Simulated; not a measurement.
# Si3C2: from a guess to a relaxed structure, part 2 of 2

Where does this trial cell of Si3C2 go when cell and atoms are let free?

DFT PBE, scalar-relativistic, plane waves, PAW.

### 5 Spin check on a coarse mesh

The input, input.yaml:

```yaml
crystal:
  lattice:
    - [4.0132555578, 0.0, 0.0]
    - [0.0, 4.0132555578, 0.0]
    - [0.0, 0.0, 4.0132555578]
  atoms:
    - { symbol: Si, position: [0.5, 0.0, 0.0] }
    - { symbol: Si, position: [0.0, 0.5, 0.0] }
    - { symbol: Si, position: [0.0, 0.0, 0.5] }
    - { symbol: C, position: [0.5, 0.5, 0.5], spin: 1.0 }
    - { symbol: C, position: [0.0, 0.0, 0.0], spin: 1.0 }
basis:
  ecutwfc: 420
kpoints:
  mp_grid: { grid: [4, 4, 4] }
hamiltonian:
  xc: pbe
scf:
  occupations: { method: gaussian, width: 0.1 }
  lower_state_search: "off"
output:
  forces: true
  stress: true
  eigenvalues: true
  populations: true
magnetization:
  spin_polarized: true
```

Launch:

```
$ dft run input.yaml --threads 1 --pin off --max-ram 2560MiB --backend cpu --events-out ev --progress --plain --runs-dir out
```

The program printed, shortened:

```text
[...]
SCF converged after 18 iterations
Magnetization: 0.0000 μB (10.0000 up, 10.0000 down)
Absolute magnetization: 0.0000 μB (∫|ρ↑−ρ↓|, with the PAW one-centre terms)
Spin contamination: 0.0000 ħ² per cell (⟨S²⟩ above its minimum at these occupations)
[...]
  k-point 0 ↑: bands = ["-7.0179", "-0.6831", "1.6623", "1.6623", "1.6623", "4.5527", "4.5527", "6.8863", "7.7701", "7.7701", "7.7701", "12.1735", "12.1735", "12.1735", "13.9196", "13.9196"]
[...]
--- Löwdin populations: 5 sites ---
  site symbol       q [e]    m [muB]
     0     Si      3.4146     0.0000
     1     Si      3.4146     0.0000
     2     Si      3.4146     0.0000
     3      C      4.5987     0.0000
     4      C      4.8395     0.0000
  spilling = 0.015904 (of n_electrons = 20.000000)
```

Wall time 5.5 s (1 thread of Arm Neoverse N1, shared host); peak memory 0.28 GiB.

Site by site:

```tsv
atom	Löwdin electrons
Si1	3.41
Si2	3.41
Si3	3.41
C4	4.60
C5	4.84
```

The Löwdin counts miss 0.32 of the 20 electrons, which the atomic orbitals do not span, so they are no charges.

The same cell is solved with trial moments on C. The largest site moment that stays is 0.00 μB and the cell's total 0.00 μB. The workflow keeps spin only above 0.25 μB on a site, so the next run goes without spin.

### 6 Final relaxation

The end of the coarse run is made exact in the group found at a tolerance of 0.06 Å and reduced to its primitive cell.

The input, input.yaml:

```yaml
crystal:
  lattice:
    - [4.0132555578, 0.0, 0.0]
    - [0.0, 4.0132555578, 0.0]
    - [0.0, 0.0, 4.0132555578]
  atoms:
    - { symbol: Si, position: [0.5, 0.0, 0.0] }
    - { symbol: Si, position: [0.0, 0.5, 0.0] }
    - { symbol: Si, position: [0.0, 0.0, 0.5] }
    - { symbol: C, position: [0.5, 0.5, 0.5] }
    - { symbol: C, position: [0.0, 0.0, 0.0] }
basis:
  ecutwfc: 420
kpoints:
  mp_grid: { grid: [10, 10, 10] }
hamiltonian:
  xc: pbe
scf:
  occupations: { method: gaussian, width: 0.1 }
output:
  forces: true
  stress: true
  eigenvalues: true
relax:
  adjacent_minimum: "off"
  f_tol: 0.01
  max_steps: 80
  cell: { stress_tol: 0.05 }
```

Launch:

```
$ dft run input.yaml --threads 1 --pin off --max-ram 2560MiB --backend cpu --events-out ev --progress --plain --runs-dir out
```

The program printed:

```text
Warning: RAYON_NUM_THREADS=1 ignored (pool sized by the plan → 1); use --threads N
[... 9 set-up lines as earlier in the session ...]
Crystal: 5 atoms, lattice volume = 64.638 Å³
Basis set: ecut = 420 eV, 1237 PW (Γ), exchange–correlation on 54×54×54 points (8 copies of the dense FFT grid, shifted against one another)
Bands: 15, of which v1, the nominal top of the filled ones, is band 10 counted from 1 (9 counted from 0)
[... 1 set-up line as earlier in the session ...]
Space group: Pm-3m (ITA 221), of the structure as read, at distance tolerance 4.0e-5 Å
k-points: 56 of 1000
[... 8 set-up lines as earlier in the session ...]
SCF iter   1: F=—  HF=-2400.120924 eV  |F-HF|=—  |Δ(HF+E_count)|=         —  Δρ=1.00e-2  dr2=1.02e-1  ethr=1.77e-3  ⟨swp⟩=5.8  Hψ=5083  notcnv=0
preconditioner: auto → Kerker (q_TF=auto, 2.244 Å⁻¹)  [metal: Δε(μ)=0.024 eV  Ē_g=8.417 eV  σ=0.100 eV  W_gap=0.14  n_scr=18 (ndim 8)  ℏωp=20.7 eV  f_vac=0.000  D(μ)=3.91/eV (n_scr^D=32)]
SCF iter   2: F=—  HF=-2400.105325 eV  |F-HF|=—  |Δ(HF+E_count)|=   1.56e-2  Δρ=4.56e-3  dr2=2.23e-2  ethr=5.11e-4  ⟨swp⟩=1.0  Hψ=1289  notcnv=0
SCF iter   3: F=—  HF=-2400.101676 eV  |F-HF|=—  |Δ(HF+E_count)|=   3.65e-3  Δρ=6.25e-4  dr2=1.26e-4  ethr=1.11e-4  ⟨swp⟩=2.6  Hψ=1337  notcnv=0
SCF iter   4: F=—  HF=-2400.101719 eV  |F-HF|=—  |Δ(HF+E_count)|=   4.32e-5  Δρ=1.82e-4  dr2=1.29e-5  ethr=6.28e-7  ⟨swp⟩=1.9  Hψ=1167  notcnv=0
SCF iter   5: F=—  HF=-2400.101634 eV  |F-HF|=—  |Δ(HF+E_count)|=   8.55e-5  Δρ=2.10e-5  dr2=3.40e-7  ethr=6.46e-8  ⟨swp⟩=2.0  Hψ=1338  notcnv=0  defer=1
SCF iter   6: F=-2400.101634 eV  HF=-2400.101634 eV  |F-HF|=5.84e-9  |Δ(HF+E_count)|=   2.29e-8  Δρ=3.42e-6  dr2=1.02e-8  ethr=5.00e-10  ⟨swp⟩=6.5  Hψ=4004  notcnv=0
SCF 1 converged in 6 iterations: F = -2400.101634 eV  dr2 = 1.02e-8
relax step   1: F+E_penalty+E_count = -2400.10163382 eV  Δ(F+E_penalty+E_count) = +0.000e0 eV  max|allowed force component| = 9.046e-30 eV/Å  Δτ_max = 0.0000 Å  P = -3.356 GPa  Ω = 64.638 Å³  (6 SCF iters, dr2 threshold 1.00e-7 eV, accepted)
Crystal: 5 atoms, lattice volume = 63.453 Å³
[... 2 set-up lines as earlier in the session ...]
iter 1 solved again at ethr=4.00e-5 eV; its pass at ethr=3.10e-3 eV (dr2=8.00e-3 eV) is discarded
SCF iter   1: F=—  HF=-2400.122983 eV  |F-HF|=—  |Δ(HF+E_count)|=         —  Δρ=2.66e-3  dr2=8.11e-3  ethr=4.00e-5  ⟨swp⟩=1.0  Hψ=4817  notcnv=0
preconditioner: auto → Kerker (q_TF=auto, 2.251 Å⁻¹)  [metal: Δε(μ)=0.012 eV  Ē_g=8.543 eV  σ=0.100 eV  W_gap=0.07  n_scr=18 (ndim 8)  ℏωp=20.8 eV  f_vac=0.000  D(μ)=3.85/eV (n_scr^D=32)]
SCF iter   2: F=—  HF=-2400.121543 eV  |F-HF|=—  |Δ(HF+E_count)|=   1.44e-3  Δρ=1.13e-3  dr2=1.70e-3  ethr=4.00e-5  ⟨swp⟩=1.0  Hψ=858  notcnv=0
SCF iter   3: F=—  HF=-2400.121137 eV  |F-HF|=—  |Δ(HF+E_count)|=   4.06e-4  Δρ=1.74e-4  dr2=1.79e-5  ethr=8.51e-6  ⟨swp⟩=2.2  Hψ=1247  notcnv=0
SCF iter   4: F=—  HF=-2400.121061 eV  |F-HF|=—  |Δ(HF+E_count)|=   7.59e-5  Δρ=1.99e-5  dr2=3.62e-7  ethr=8.97e-8  ⟨swp⟩=2.3  Hψ=1390  notcnv=0
iter 5 did not close the SCF: its close was put off for the readings that it lacked (scf_convergence_deferred on its scf_iter line)
SCF iter   5: F=-2400.121061 eV  HF=-2400.121061 eV  |F-HF|=6.93e-10  |Δ(HF+E_count)|=   4.37e-8  Δρ=4.91e-6  dr2=1.37e-8  ethr=1.81e-9  ⟨swp⟩=2.5  Hψ=1349  notcnv=0
SCF iter   6: F=-2400.121061 eV  HF=-2400.121061 eV  |F-HF|=3.82e-11  |Δ(HF+E_count)|=  5.44e-10  Δρ=7.16e-7  dr2=2.74e-10  ethr=6.84e-11  ⟨swp⟩=1.2  Hψ=2459  notcnv=0
SCF 2 converged in 6 iterations: F = -2400.121061 eV  dr2 = 2.74e-10
relax step   2: F+E_penalty+E_count = -2400.12106135 eV  Δ(F+E_penalty+E_count) = -1.943e-2 eV  max|allowed force component| = 4.115e-30 eV/Å  Δτ_max = 0.0000 Å  P = -1.561 GPa  Ω = 63.453 Å³  energy of the carried Pulay correction = +1.114e-3 eV  (6 SCF iters, dr2 threshold 5.00e-7 eV, accepted)
Crystal: 5 atoms, lattice volume = 62.456 Å³
Basis set: ecut = 420 eV, 1213 PW (Γ), exchange–correlation on 54×54×54 points (8 copies of the dense FFT grid, shifted against one another)
iter 1 solved again at ethr=3.13e-5 eV; its pass at ethr=3.10e-3 eV (dr2=6.27e-3 eV) is discarded
SCF iter   1: F=—  HF=-2400.128124 eV  |F-HF|=—  |Δ(HF+E_count)|=         —  Δρ=2.38e-3  dr2=6.38e-3  ethr=3.13e-5  ⟨swp⟩=1.0  Hψ=4755  notcnv=0
preconditioner: auto → Kerker (q_TF=auto, 2.257 Å⁻¹)  [metal: Δε(μ)=0.008 eV  Ē_g=8.636 eV  σ=0.100 eV  W_gap=0.05  n_scr=18 (ndim 8)  ℏωp=21.0 eV  f_vac=0.000  D(μ)=3.84/eV (n_scr^D=32)]
SCF iter   2: F=—  HF=-2400.126987 eV  |F-HF|=—  |Δ(HF+E_count)|=   1.14e-3  Δρ=1.02e-3  dr2=1.35e-3  ethr=3.13e-5  ⟨swp⟩=1.0  Hψ=858  notcnv=0
SCF iter   3: F=—  HF=-2400.126666 eV  |F-HF|=—  |Δ(HF+E_count)|=   3.21e-4  Δρ=1.58e-4  dr2=1.42e-5  ethr=6.76e-6  ⟨swp⟩=2.3  Hψ=1261  notcnv=0
SCF iter   4: F=—  HF=-2400.126612 eV  |F-HF|=—  |Δ(HF+E_count)|=   5.39e-5  Δρ=1.86e-5  dr2=3.34e-7  ethr=7.12e-8  ⟨swp⟩=2.3  Hψ=1390  notcnv=0
iter 5 did not close the SCF: its close was put off for the readings that it lacked (scf_convergence_deferred on its scf_iter line)
SCF iter   5: F=-2400.126612 eV  HF=-2400.126612 eV  |F-HF|=1.38e-9  |Δ(HF+E_count)|=   4.36e-8  Δρ=4.47e-6  dr2=1.12e-8  ethr=1.67e-9  ⟨swp⟩=2.3  Hψ=1277  notcnv=0
SCF iter   6: F=-2400.126612 eV  HF=-2400.126612 eV  |F-HF|=2.73e-11  |Δ(HF+E_count)|=  3.28e-10  Δρ=6.73e-7  dr2=2.38e-10  ethr=5.60e-11  ⟨swp⟩=1.1  Hψ=2468  notcnv=0
SCF 3 converged in 6 iterations: F = -2400.126612 eV  dr2 = 2.38e-10
relax step   3: F+E_penalty+E_count = -2400.12661190 eV  Δ(F+E_penalty+E_count) = -5.551e-3 eV  max|allowed force component| = 1.928e-30 eV/Å  Δτ_max = 0.0000 Å  P = +0.109 GPa  Ω = 62.456 Å³  energy of the carried Pulay correction = +2.066e-3 eV  (6 SCF iters, dr2 threshold 5.00e-7 eV, accepted)
Crystal: 5 atoms, lattice volume = 62.518 Å³
iter 1 solved again at ethr=1.28e-7 eV; its pass at ethr=3.10e-3 eV (dr2=2.56e-5 eV) is discarded
SCF iter   1: F=—  HF=-2400.126632 eV  |F-HF|=—  |Δ(HF+E_count)|=         —  Δρ=1.53e-4  dr2=2.61e-5  ethr=1.28e-7  ⟨swp⟩=1.0  Hψ=4584  notcnv=0
preconditioner: auto → Kerker (q_TF=auto, 2.256 Å⁻¹)  [metal: Δε(μ)=0.011 eV  Ē_g=8.622 eV  σ=0.100 eV  W_gap=0.06  n_scr=18 (ndim 8)  ℏωp=21.0 eV  f_vac=0.000  D(μ)=3.83/eV (n_scr^D=32)]
SCF iter   2: F=—  HF=-2400.126575 eV  |F-HF|=—  |Δ(HF+E_count)|=   5.69e-5  Δρ=6.45e-5  dr2=5.50e-6  ethr=1.28e-7  ⟨swp⟩=1.6  Hψ=1126  notcnv=0
SCF iter   3: F=—  HF=-2400.126574 eV  |F-HF|=—  |Δ(HF+E_count)|=   1.29e-6  Δρ=1.03e-5  dr2=6.24e-8  ethr=2.75e-8  ⟨swp⟩=2.2  Hψ=1254  notcnv=0
iter 4 did not close the SCF: its close was put off for the readings that it lacked (scf_convergence_deferred on its scf_iter line)
SCF iter   4: F=-2400.126574 eV  HF=-2400.126574 eV  |F-HF|=1.04e-9  |Δ(HF+E_count)|=   1.75e-8  Δρ=1.42e-6  dr2=1.90e-9  ethr=3.12e-10  ⟨swp⟩=2.3  Hψ=1394  notcnv=0
iter 5 did not close the SCF: its close was put off for the readings that it lacked (scf_convergence_deferred on its scf_iter line)
SCF iter   5: F=-2400.126574 eV  HF=-2400.126574 eV  |F-HF|=1.27e-11  |Δ(HF+E_count)|=  4.41e-10  Δρ=3.40e-7  dr2=7.78e-11  ethr=9.49e-12  ⟨swp⟩=2.2  Hψ=1319  notcnv=0
SCF iter   6: F=-2400.126574 eV  HF=-2400.126574 eV  |F-HF|=4.55e-13  |Δ(HF+E_count)|=  4.55e-13  Δρ=6.33e-8  dr2=2.16e-12  ethr=1.00e-12  ⟨swp⟩=1.0  Hψ=1904  notcnv=0
SCF 4 converged in 6 iterations: F = -2400.126574 eV  dr2 = 2.16e-12
relax step   4: F+E_penalty+E_count = -2400.12657374 eV  Δ(F+E_penalty+E_count) = +3.816e-5 eV  max|allowed force component| = 1.144e-29 eV/Å  Δτ_max = 0.0000 Å  P = +0.001 GPa  Ω = 62.518 Å³  energy of the carried Pulay correction = +2.007e-3 eV  (6 SCF iters, dr2 threshold 2.98e-8 eV, accepted)
[... 1 set-up line as earlier in the session ...]
iter 1 solved again at ethr=7.59e-7 eV; its pass at ethr=3.10e-3 eV (dr2=1.52e-4 eV) is discarded
SCF iter   1: F=—  HF=-2400.124942 eV  |F-HF|=—  |Δ(HF+E_count)|=         —  Δρ=8.28e-5  dr2=8.22e-7  ethr=7.59e-7  ⟨swp⟩=3.0  Hψ=7115  notcnv=0
preconditioner: auto → Kerker (q_TF=auto, 2.256 Å⁻¹)  [metal: Δε(μ)=0.011 eV  Ē_g=8.623 eV  σ=0.100 eV  W_gap=0.06  n_scr=18 (ndim 8)  ℏωp=21.0 eV  f_vac=0.000  D(μ)=3.83/eV (n_scr^D=32)]
SCF iter   2: F=—  HF=-2400.124889 eV  |F-HF|=—  |Δ(HF+E_count)|=   5.33e-5  Δρ=4.24e-5  dr2=1.55e-7  ethr=4.11e-9  ⟨swp⟩=2.0  Hψ=1383  notcnv=0
SCF iter   3: F=—  HF=-2400.124889 eV  |F-HF|=—  |Δ(HF+E_count)|=   5.20e-7  Δρ=6.29e-6  dr2=3.41e-9  ethr=7.73e-10  ⟨swp⟩=2.0  Hψ=1358  notcnv=0
SCF iter   4: F=—  HF=-2400.124889 eV  |F-HF|=—  |Δ(HF+E_count)|=   1.12e-8  Δρ=5.13e-7  dr2=7.04e-11  ethr=1.71e-11  ⟨swp⟩=2.1  Hψ=1380  notcnv=0
iter 5 did not close the SCF: its close was put off for the readings that it lacked (scf_convergence_deferred on its scf_iter line)
SCF iter   5: F=-2400.124889 eV  HF=-2400.124889 eV  |F-HF|=4.55e-13  |Δ(HF+E_count)|=  3.32e-11  Δρ=2.94e-8  dr2=4.27e-13  ethr=1.00e-12  ⟨swp⟩=1.9  Hψ=1294  notcnv=0
SCF iter   6: F=-2400.124889 eV  HF=-2400.124889 eV  |F-HF|=4.55e-13  |Δ(HF+E_count)|=  4.55e-13  Δρ=7.37e-9  dr2=1.55e-14  ethr=1.00e-12  ⟨swp⟩=1.8  Hψ=2039  notcnv=0
SCF 5 converged in 6 iterations: F = -2400.124889 eV  dr2 = 1.55e-14
relax step   5: F+E_penalty+E_count = -2400.12488946 eV  Δ(F+E_penalty+E_count) = +1.684e-3 eV  max|allowed force component| = 8.178e-30 eV/Å  Δτ_max = 0.0000 Å  P = -0.045 GPa  Ω = 62.518 Å³  stress off target by 4.52e-2 GPa  SCF on the basis re-selected at this cell (its energy is not comparable with the rows above)  (6 SCF iters)
basis re-selected at this cell: Δ(F+E_penalty+E_count) = +1.684e-3 eV, ΔP = -0.046 GPa vs the last step (what re-selecting the basis moved, of the pressure what is left beyond the Pulay correction that the steps carried, after the strain that the cell walked since its last selection, with what the two solves' SCF thresholds leave and, on support functions, any second-order correction that the steps lacked; it is no measure of the basis error at this ecutwfc). This SCF's stress stands 4.52e-2 GPa from its target on what of the cell is left free (relax.cell.stress_tol is 5.00e-2 GPa) and its largest allowed force component is 8.18e-30 eV/Å (relax.f_tol is 1.00e-2 eV/Å): within both
SCF converged after 6 iterations
Free energy (F): -2400.124889 eV
Harris-Foulkes:  -2400.124889 eV  (|F-HF|=4.55e-13)
Internal energy: -2400.105719 eV  (E = F + TS)
E sigma→0 (E₀):  -2400.115304 eV
Entropy (-TS):   -0.019170 eV (-3.834 meV/atom)
Fermi energy:    9.440292 eV
--- Per-component energies (eV) ---
  E_band       = 60.577232
  E_kinetic    = 287.436965
  E_local      = -212.430073  (includes V_loc(G=0)·N_el)
  E_nonlocal   = 132.105768
  E_hartree    = 63.480787
  E_xc         = -260.723331
  E_vxc        = -257.963313  (∫ρ·V_xc dr)
  E_paw        = -1732.058949  (= ΣΔE_a)
  E_vpaw       = -15.533720  (= ΣTr[D̂ρ^β])
  E_aug_tail   = 0.000030  (compensation charges beyond the density's cutoff)
  E_ewald      = -677.916916
  E_smearing   = -0.019170  (= −TS)
  E_closure    = 0.000000  (closes the sum)
  Σ components = -2400.124889   (vs F -2400.124889, Δ=0.00e0)
--- Forces (eV/Å), atoms counted from 1 ---
  atom   1  Si     0.00000000     0.00000000     0.00000000
  atom   2  Si    -0.00000000     0.00000000     0.00000000
  atom   3  Si    -0.00000000     0.00000000    -0.00000000
  atom   4  C      0.00000000    -0.00000000     0.00000000
  atom   5  C     -0.00000000    -0.00000000     0.00000000
  max |Σ_I F_I| component: 9.07e-30 eV/Å
--- Stress (GPa, compression-positive) ---
       -0.045154       0.000000       0.000000
        0.000000      -0.045154       0.000000
        0.000000       0.000000      -0.045154
  P = ⅓ Tr σ = -0.0452 GPa (-0.452 kbar)
--- Band table (eV; the first three rows and the last of 56) ---
  k-point 0: bands = ["-7.0239", "-0.2893", "1.7480", "1.7480", "1.7480", "4.9723", "4.9723", "7.4822", "8.2104", "8.2104", "8.2104", "12.6776", "12.6776", "12.6776", "14.2358"]
  k-point 1: bands = ["-6.9643", "-0.4989", "1.5833", "1.7932", "1.7932", "5.0391", "5.4324", "6.9618", "8.0990", "8.0990", "8.8488", "12.1788", "12.1788", "12.1878", "14.3040"]
  k-point 2: bands = ["-6.7951", "-1.0987", "1.4864", "1.9188", "1.9188", "5.2305", "5.4879", "7.3569", "7.7691", "7.7691", "9.7117", "11.2164", "11.6874", "11.6874", "14.2624"]
  k-point 55: bands = ["-4.9104", "-0.2805", "-0.2805", "-0.2805", "0.2707", "3.6284", "3.6284", "3.6284", "11.6922", "11.6922", "11.6922", "12.8929", "12.8929", "12.8929", "15.2846"]
--- Relaxed structure (4 steps of the walk, 4 accepted, 1 SCFs on fresh bases) ---
  F+E_penalty+E_count = -2400.12488946 eV   max|allowed force component| = 8.178e-30 eV/Å   (the final SCF, on the basis selected at the relaxed cell)
  cell:  # Å, volume = 62.5177 Å³
    - [3.968877696659369, 4.413589455887415e-34, -4.012354050806741e-36]
    - [1.08333559371782e-33, 3.968877696659369, -3.209883240645393e-35]
    - [6.018531076210112e-35, -3.209883240645393e-35, 3.968877696659369]
  atoms:
    - { symbol: Si, position: [0.49999999999999994, -1.199730441190013e-34, 3.359245235332404e-35] }
    - { symbol: Si, position: [1.6156369941364769e-34, 0.49999999999999994, 3.3592452353331317e-35] }
    - { symbol: Si, position: [-9.437879470689814e-35, -5.598742058889619e-35, 0.49999999999999994] }
    - { symbol: C, position: [0.49999999999999994, 0.49999999999999994, 0.49999999999999994] }
    - { symbol: C, position: [-1.823590270609038e-34, 6.398562353012839e-35, -2.2394968235540878e-35] }
```

Run time: 30 s. Hardware: 1 thread of Arm Neoverse N1, shared host; peak memory 0.34 GiB.

Relaxation path:

| step | energy from step 1 (eV/cell) | largest force component (eV/Å) | pressure (GPa) | volume (Å³) |
| --- | --- | --- | --- | --- |
| 1 | 0.0000 | 0.0000 | -3.36 | 64.64 |
| 2 | -0.0194 | 0.0000 | -1.56 | 63.45 |
| 3 | -0.0250 | 0.0000 | 0.11 | 62.46 |
| 4 | -0.0249 | 0.0000 | 0.00 | 62.52 |
| 5 | -0.0233 | 0.0000 | -0.05 | 62.52 |

Step 1 is the start. Step 5 repeats the geometry before it on a plane-wave basis chosen anew for that cell, so its energy need not be comparable with the rows above.

|  | before | after | change |
| --- | --- | --- | --- |
| a (Å) | 4.013 | 3.969 | -1.1 % |
| b (Å) | 4.013 | 3.969 | -1.1 % |
| c (Å) | 4.013 | 3.969 | -1.1 % |
| volume (Å³/atom) | 12.93 | 12.50 | -3.3 % |
| shortest distance (Å) | 2.007 | 1.984 | -1.1 % |
| space group (0.01 Å) | Pm-3m | Pm-3m | same |

Forces and stress were held to the start's 48 operations: a distortion of lower symmetry was not tested.

### 7 The same system, input altered

The input, input.yaml:

```yaml
crystal:
  lattice:
    - [3.9688776967, 0.0, 0.0]
    - [0.0, 3.9688776967, 0.0]
    - [0.0, 0.0, 3.9688776967]
  atoms:
    - { symbol: Si, position: [0.5, 0.0, 0.0] }
    - { symbol: Si, position: [0.0, 0.5, 0.0] }
    - { symbol: Si, position: [0.0, 0.0, 0.5] }
    - { symbol: C, position: [0.5, 0.5, 0.5] }
    - { symbol: C, position: [0.0, 0.0, 0.0] }
basis:
  ecutwfc: 420
kpoints:
  mp_grid: { grid: [10, 10, 10] }
hamiltonian:
  xc: pbe
  pseudopotentials: { kind: nc }
scf:
  occupations: { method: gaussian, width: 0.1 }
  max_iter: 60
output:
  forces: true
  eigenvalues: true
  stress: true
magnetization:
  spin_polarized: true
  spin_orbit: true
```

Launch:

```
$ dft run input.yaml --threads 1 --pin off --max-ram 2560MiB --backend cpu --events-out ev --progress --plain --runs-dir out
```

The program printed:

```text
Error: 2 input errors — fix all and re-run
  1. inconsistent input (magnetization.spin_orbit, magnetization.noncollinear): true requires noncollinear: true — spin–orbit coupling acts on 2-spinor wavefunctions; set both flags
  2. inconsistent input (magnetization.spin_orbit, hamiltonian.pseudopotentials.kind): true requires a fully-relativistic hamiltonian.pseudopotentials.kind (nc_fr or paw_fr), or kind: all_electron without datasets and paw, which then solves Dirac's equation on LAPW. paw_fr resolves this project's PAW files (source: dft) by j as it reads them
```

Wall time 0.03 s (1 thread of Arm Neoverse N1, shared host); peak memory 0.031 GiB.

### 8 What went wrong

Nothing was computed: the input was turned down at the start. The line that matters: «2 input errors — fix all and re-run 1. inconsistent input (magnetization.spin_orbit, magnetization.noncollinear): true requires noncollinear: true — spin–orbit coupling acts on 2-spinor wavefunctions; set both flags»

In the input, magnetization.spin_orbit is true. Spin-orbit coupling was asked of a set-up that can't carry it.

Remedy: delete magnetization.spin_orbit (the default then holds).

### 9 Results

This closing draws on all 2 parts. Changes of volume or cell count from the first structure of part 1.

```
                              quantity                                                                      value
symmetry at the end (tolerance 0.05 Å)                                                space group Pm-3m (No. 221)
                     conventional cell  a = 3.969 Å, b = 3.969 Å, c = 3.969 Å, α = 90.00°, β = 90.00°, γ = 90.00°
                                volume                                                              12.50 Å³/atom
              energy over the elements                                                              +1.84 eV/atom
                       gap on the mesh                                                               none (metal)
```

The space group Pm-3m (No. 221) is kept, and the volume per atom shrinks by 12.5 % from the first guess. The formation energy is positive, so the separate elements lie lower. No finished test with a distortion of lower symmetry is shown, so the end may be a saddle point. Other magnetic orders were not searched.
